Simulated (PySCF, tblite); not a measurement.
# C₆H₁₁BSi: geometry, infrared bands and NMR shifts

Aim: predict the infrared bands and NMR shifts of C₆H₁₁BSi (`CB(C#C[SiH3])C1CC1`).

Computed with tblite 0.8.0 and PySCF 2.14.0, with density-fitted response routines of our own, on a single molecule in the gas phase. Atoms are numbered from 0 throughout.

**1. The molecule as given**

19 atoms, charge 0, multiplicity 1; geometry from: force field or distance geometry start.

Bonds of the start (Å): C0–B1 1.59, B1–C2 1.57, C2–C3 1.19, C3–Si4 1.83, B1–C5 1.58, C5–C6 1.50, C6–C7 1.50, C7–C5 1.51, C0–H8 1.11, C0–H9 1.10, C0–H10 1.12, Si4–H11 1.45, Si4–H12 1.49, Si4–H13 1.47, C5–H14 1.12, C6–H15 1.12, C6–H16 1.11, C7–H17 1.10, C7–H18 1.13.

**2. Relaxing the molecule with GFN2-xTB**

The job: settings as JSON, then the geometry in Å.

```
{"job": {"kind": "relax", "xc": "GFN2-xTB", "basis": "xTB"}, "charge": 0, "multiplicity": 1}
C     -0.534700     2.390200    -0.525700
B     -0.481700     0.846000    -0.154200
C      0.962700     0.224600    -0.112800
C      2.065200    -0.233900    -0.122600
Si     3.747900    -0.940500    -0.115300
C     -1.694800    -0.120700    -0.457400
C     -1.693000    -1.537100     0.047100
C     -2.490600    -0.490800     0.770800
H     -1.546700     2.664400    -0.879000
H     -0.265900     2.942000     0.387300
H      0.254700     2.577100    -1.298000
H      3.746900    -2.099000     0.760400
H      4.091200    -1.344500    -1.504900
H      4.753500     0.029000     0.345700
H     -2.202900    -0.018400    -1.450000
H     -2.281900    -2.291500    -0.530200
H     -0.735400    -1.908000     0.478600
H     -2.096000    -0.204900     1.757300
H     -3.608300    -0.475000     0.610500
```

Launch:

```sh
OMP_NUM_THREADS=1 python probes_run.py task.json out
```

One launch serves the whole session: the jobs run in the order shown.

The log of the run:

```text
step      E/eV     max force
  0    -579.53255    3.520
  1    -579.65395    5.054
  2    -579.87373    1.297
  3    -579.94439    1.092
  4    -579.97933    0.635
  5    -579.99893    0.338
  6    -580.01261    0.308
  7    -580.02464    0.281
  8    -580.03174    0.176
  9    -580.03717    0.145
 10    -580.04122    0.153
 11    -580.04430    0.159
 12    -580.04663    0.128
 13    -580.04867    0.117
 14    -580.05056    0.116
 15    -580.05236    0.105
 16    -580.05402    0.102
 17    -580.05538    0.118
 18    -580.05636    0.095
 19    -580.05710    0.056
 20    -580.05771    0.067
 21    -580.05827    0.069
 22    -580.05877    0.078
 23    -580.05921    0.080
 24    -580.05971    0.082
 25    -580.06040    0.081
 26    -580.06129    0.075
 27    -580.06218    0.083
 28    -580.06286    0.060
 29    -580.06340    0.054
 30    -580.06405    0.076
 31    -580.06501    0.081
 32    -580.06618    0.086
 33    -580.06737    0.090
 34    -580.06871    0.114
 35    -580.07061    0.157
 36    -580.07341    0.179
 37    -580.07708    0.144
 38    -580.08086    0.118
 39    -580.08379    0.100
 40    -580.08596    0.108
 41    -580.08796    0.105
 42    -580.08984    0.112
 43    -580.08858    0.230
 44    -580.09265    0.091
 45    -580.09377    0.083
 46    -580.09692    0.082
 47    -580.09859    0.103
 48    -580.10258    0.176
 49    -580.10655    0.156
 50    -580.11122    0.111
 51    -580.11367    0.112
 52    -580.11475    0.179
 53    -580.11705    0.140
 54    -580.11934    0.127
 55    -580.12480    0.144
 56    -580.12698    0.117
 57    -580.12934    0.109
 58    -580.13051    0.088
 59    -580.13184    0.077
 60    -580.13311    0.075
 61    -580.13437    0.077
 62    -580.13513    0.093
 63    -580.13693    0.107
 64    -580.13889    0.100
 65    -580.14106    0.119
 66    -580.14263    0.078
 67    -580.14385    0.089
 68    -580.14499    0.096
 69    -580.14613    0.127
 70    -580.14791    0.100
 71    -580.15055    0.087
 72    -580.15303    0.135
 73    -580.15542    0.148
 74    -580.15806    0.110
 75    -580.16088    0.117
 76    -580.16288    0.140
 77    -580.16263    0.181
 78    -580.16571    0.096
 79    -580.16686    0.088
 80    -580.16981    0.094
 81    -580.17193    0.118
 82    -580.17397    0.111
 83    -580.17496    0.077
 84    -580.17548    0.062
 85    -580.17588    0.065
 86    -580.17631    0.047
 87    -580.17661    0.040
 88    -580.17686    0.031
 89    -580.17709    0.036
 90    -580.17727    0.029
 91    -580.17737    0.020
 92    -580.17745    0.022
 93    -580.17756    0.023
 94    -580.17771    0.032
 95    -580.17790    0.035
 96    -580.17808    0.030
 97    -580.17822    0.028
 98    -580.17834    0.025
 99    -580.17846    0.026
100    -580.17856    0.021
101    -580.17862    0.018
102    -580.17867    0.015
103    -580.17872    0.016
104    -580.17878    0.016
105    -580.17882    0.017
106    -580.17885    0.015
107    -580.17886    0.010
108    -580.17887    0.005
```

The steps of the relaxation: (not every step is listed)

```csv
step,energy from step 0 (eV),largest force (eV/Å)
0,0.0000,3.5200
1,-0.1214,5.0541
2,-0.3412,1.2969
3,-0.4118,1.0925
4,-0.4468,0.6351
5,-0.4664,0.3384
6,-0.4801,0.3083
7,-0.4921,0.2805
8,-0.4992,0.1759
17,-0.5228,0.1176
26,-0.5287,0.0754
35,-0.5381,0.1572
44,-0.5601,0.0910
53,-0.5845,0.1405
62,-0.6026,0.0934
71,-0.6180,0.0872
80,-0.6373,0.0936
89,-0.6445,0.0363
98,-0.6458,0.0255
103,-0.6462,0.0162
104,-0.6462,0.0161
105,-0.6463,0.0171
106,-0.6463,0.0149
107,-0.6463,0.0100
108,-0.6463,0.0055
```

Distances of close pairs at the start and the end, largest changes first:

```csv
bond,before (Å),after (Å),change (Å)
B1–C2,1.573,1.509,-0.064
C7–H18,1.129,1.080,-0.049
C6–H15,1.118,1.080,-0.038
C6–H16,1.114,1.080,-0.034
C5–H14,1.120,1.086,-0.034
C0–H10,1.120,1.088,-0.032
B1–C5,1.581,1.551,-0.029
Si4–H12,1.487,1.466,-0.021
```

The final coordinates are the input of the step that follows.

**3. Harmonic vibrations with GFN2-xTB**

The job: settings as JSON, then the geometry in Å.

```
{"job": {"kind": "ir", "xc": "GFN2-xTB", "basis": "xTB"}, "charge": 0, "multiplicity": 1}
C     -0.630346     2.445567    -0.948527
B     -0.522561     0.949462    -0.452198
C      0.835898     0.334179    -0.219207
C      1.912904    -0.193532    -0.026490
Si     3.545628    -1.003772     0.261742
C     -1.781239     0.089223    -0.165746
C     -1.752477    -1.409513    -0.417201
C     -1.772071    -0.912649     0.977634
H     -1.613123     2.701730    -1.337281
H     -0.431180     3.115019    -0.110779
H      0.110919     2.685704    -1.708443
H      3.353977    -2.124426     1.188786
H      4.041408    -1.488409    -1.029867
H      4.466186    -0.018544     0.836571
H     -2.750914     0.545450    -0.341371
H     -2.644597    -1.863384    -0.822557
H     -0.833052    -1.832338    -0.793427
H     -0.866747    -0.995230     1.560151
H     -2.678417    -1.015287     1.555912
```

The log of the run:

```text
mode    cm-1     km/mol
  1     -16.6      0.00
  2      31.6      1.50
  3      51.5      0.16
  4      58.1      0.04
  5      87.6      1.13
  6     161.1      0.73
  7     185.8      0.11
  8     209.8      0.73
  9     285.2      0.03
 10     320.9      0.79
 11     462.6      9.79
 12     476.7      4.02
 13     486.7      4.94
 14     535.1     83.08
 15     539.6     84.13
 16     743.6     37.23
 17     784.3    192.39
 18     790.7    230.08
 19     794.2    396.72
 20     803.1    105.14
 21     814.4     43.22
 22     874.8     29.20
 23     885.1     20.81
 24     909.2      1.99
 25     977.2      2.40
 26    1013.6     90.31
 27    1062.5     18.00
 28    1069.5      0.93
 29    1111.3    162.68
 30    1117.2      0.76
 31    1164.8      0.16
 32    1216.1    181.01
 33    1266.2     50.32
 34    1354.6     51.47
 35    1383.5     18.44
 36    1435.9      0.06
 37    1480.8      3.84
 38    1483.8      1.29
 39    1493.0      1.97
 40    2228.1    277.72
 41    2231.0    156.55
 42    2237.2    432.58
 43    2249.4    162.20
 44    2995.5     24.13
 45    3018.1     37.16
 46    3026.0     36.93
 47    3034.8     54.24
 48    3080.3     23.95
 49    3082.0     24.61
 50    3088.4     17.26
 51    3104.7     75.74
```

The strongest bands and the atoms that carry them (share of the mass-weighted mode):

```csv
cm⁻¹,km/mol,atoms
784,192.4,"H12 53 %, H13 38 %"
791,230.1,"H11 48 %, H12 28 %, H13 13 %"
794,396.7,"H11 35 %, H13 35 %"
1111,162.7,"B1 56 %, H14 13 %, C0 11 %"
1216,181.0,"B1 51 %, C5 14 %"
2228,277.7,"H11 57 %, C2 17 %, C3 17 %"
2237,432.6,"H12 55 %, H13 40 %"
2249,162.2,"H13 45 %, H12 34 %, H11 17 %"
```

**4. Shielding tensors: PBE0/pcSseg-1**

Settings changed since step 3:

```diff
@@ -1,2 +1,2 @@
-{"job": {"kind": "ir", "xc": "GFN2-xTB", "basis": "xTB"}, "charge": 0, "multiplicity": 1}
+{"job": {"kind": "nmr", "xc": "PBE0", "basis": "pcSseg-1"}, "charge": 0, "multiplicity": 1}
 C     -0.630346     2.445567    -0.948527
```

Method: GIAO PBE0/pcSseg-1 NMR shielding, non-relativistic, gas phase.

The log of the run:

```text
coarse grid: 16048 points
cycle   1  E = -548.9323685877  dE =  8.066e-01  |g| = 4.825e-01  |ddm| = 3.889e+00
cycle   2  E = -548.9143453340  dE =  1.802e-02  |g| = 5.473e-01  |ddm| = 1.059e+00
cycle   3  E = -548.9904333071  dE = -7.609e-02  |g| = 1.639e-01  |ddm| = 5.965e-01
cycle   4  E = -548.9968814634  dE = -6.448e-03  |g| = 4.546e-02  |ddm| = 1.373e-01
cycle   5  E = -548.9973859036  dE = -5.044e-04  |g| = 7.931e-03  |ddm| = 3.840e-02
cycle   6  E = -548.9973985218  dE = -1.262e-05  |g| = 3.244e-03  |ddm| = 9.473e-03
cycle   7  E = -548.9974013090  dE = -2.787e-06  |g| = 2.853e-04  |ddm| = 2.822e-03
final grid: 149480 points
cycle   8  E = -549.0436712443  dE = -3.964e-05  |g| = 8.135e-03  |ddm| = 3.607e-02
cycle   9  E = -549.0436664736  dE =  4.771e-06  |g| = 9.318e-03  |ddm| = 1.492e-02
cycle  10  E = -549.0436884733  dE = -2.200e-05  |g| = 8.364e-04  |ddm| = 7.741e-03
cycle  11  E = -549.0436885979  dE = -1.247e-07  |g| = 4.865e-04  |ddm| = 9.840e-04
cycle  12  E = -549.0436886521  dE = -5.415e-08  |g| = 1.583e-04  |ddm| = 4.127e-04
cycle  13  E = -549.0436886587  dE = -6.646e-09  |g| = 2.276e-05  |ddm| = 1.527e-04
cycle  14  E = -549.0436886589  dE = -1.286e-10  |g| = 4.987e-06  |ddm| = 2.547e-05
converged SCF energy = -549.0436886589

GIAO shielding tensors (ppm)
atom      isotropic    diamagn.    paramagn.     s11        s22        s33       span
  0 C      171.217     252.597     -81.380    147.172    177.914    188.564     41.392
  1 B       29.879     191.426    -161.548    -57.344     30.428    116.552    173.895
  2 C       59.909     261.962    -202.053    -56.558    -39.482    275.768    332.326
  3 C       57.890     266.647    -208.756    -12.684      7.098    179.257    191.941
  4 Si     449.190     882.395    -433.205    440.075    445.225    462.269     22.194
  5 C      167.665     255.040     -87.375    113.405    173.461    216.128    102.723
  6 C      172.668     253.388     -80.720    144.279    173.905    199.821     55.542
  7 C      172.762     252.817     -80.055    144.373    173.962    199.951     55.578
  8 H       30.313      30.028       0.286     26.529     29.849     34.562      8.033
  9 H       30.945      29.792       1.153     27.532     28.561     36.742      9.210
 10 H       30.609      30.047       0.562     26.476     29.456     35.894      9.418
 11 H       27.418      29.381      -1.963     23.665     26.467     32.123      8.458
 12 H       27.402      28.790      -1.388     24.127     25.851     32.227      8.100
 13 H       27.411      28.585      -1.174     23.892     25.820     32.522      8.630
 14 H       30.697      32.558      -1.861     24.152     28.882     39.056     14.904
 15 H       30.677      30.475       0.202     24.797     26.477     40.758     15.961
 16 H       30.657      33.307      -2.650     24.224     28.840     38.908     14.684
 17 H       30.676      33.401      -2.725     24.277     28.873     38.878     14.602
 18 H       30.720      30.533       0.187     24.837     26.503     40.820     15.983
```

Wall time 2 min (1 thread of Intel Xeon at 2.50GHz, shared host); peak memory 0.87 GiB.

Shifts follow as δ = σ(reference) − σ, with reference shieldings (ppm) from runs at the same level and on the same kind of geometry: ¹H TMS 31.72, ¹³C TMS 186.9, ²⁹Si TMS 349.2, ¹¹B BF3·OEt2 100.1. The references are single molecules in the gas phase. Atoms listed in one row are averaged.

```csv
atoms,environment,σ (ppm),δ (ppm),δ scaled to CDCl3
C3,alkyne carbon,57.9,129.0,124.0
C2,alkyne carbon,59.9,127.0,122.1
C5,three-membered-ring carbon,167.7,19.3,16.9
C0,methyl carbon bonded to B,171.2,15.7,13.4
"C6, C7",three-membered-ring carbon,172.7,14.2,12.0
"H11, H12, H13",hydrogen on a silicon bonded to C,27.41,4.31,–
"H8, H9, H10",hydrogen on a methyl carbon bonded to B,30.62,1.09,1.14
"H16, H17",hydrogen on a three-membered-ring carbon,30.67,1.05,1.10
H14,hydrogen on a three-membered-ring carbon,30.70,1.02,1.07
"H15, H18",hydrogen on a three-membered-ring carbon,30.70,1.02,1.07
B1,boron bonded to 3 C,29.9,70.2,–
Si4,"silicon bonded to C, 3 H",449.2,-100.0,–
```

The scaled column applies a straight-line fit of computed shieldings to shifts measured in CDCl3 (root-mean-square error 0.16 ppm for H, 1.9 ppm for C).

Charges from the same density, by scheme (e):

```csv
atoms,Mulliken,IAO,Hirshfeld,ESP fit
C0,-0.52,-0.57,-0.19,-0.77
B1,0.56,0.26,0.19,0.61
C2,-0.11,-0.11,-0.09,-0.26
C3,-0.40,-0.32,-0.14,-0.16
Si4,0.52,0.63,0.34,0.42
C5,-0.47,-0.27,-0.11,-0.30
"C6, C7",-0.20,-0.26,-0.08,-0.28
```

Mayer bond orders: C0–B1 1.04, B1–C2 1.01, C2–C3 2.44, C3–Si4 0.98, B1–C5 0.96, C5–C6 0.93, C6–C7 1.00, C7–C5 0.92.

Ring of atoms C5, C6, C7: NICS(0) -44.1, NICS(1) -8.1, NICS(1)zz -25.8 ppm (means of both faces).

In rings of three or four atoms NICS is ruled by the nearby σ bonds, so it says little on aromaticity.

**5. Outcome**

| quantity | value |
| --- | --- |
| strongest single infrared mode (GFN2-xTB) | 2237 cm⁻¹, 433 km/mol |
| zero-point energy (GFN2-xTB) | 90.5 kcal/mol |
| ¹³C shifts against TMS (PBE0/pcSseg-1, means over atoms taken as alike) | 129.0, 127.0, 19.3, 15.7, 14.2 ppm |
| ¹H shifts against TMS (PBE0/pcSseg-1, means over atoms taken as alike) | 4.31, 1.09, 1.05, 1.02, 1.02 ppm |
| ¹¹B shifts against BF3·OEt2 (PBE0/pcSseg-1) | 70.2 ppm |
| ²⁹Si shifts against TMS (PBE0/pcSseg-1) | -100.0 ppm |

What this shows: The optimisation took 108 steps and gained 0.646 eV; among the close pairs (by a distance rule), B1–C2 changed most, from 1.573 to 1.509 Å. The lowest mode is slightly imaginary (17i cm⁻¹), a soft motion within the noise of the Hessian, so the minimum is not strictly shown. The strongest single mode, at 2237 cm⁻¹, moves mainly H12 and H13. Unscaled tight-binding wavenumbers are off by several per cent, some by more. Its intensities can rank the bands wrongly. At PBE0/pcSseg-1: The widest tensor belongs to C2: span 332 ppm, with a paramagnetic part of -202 ppm.
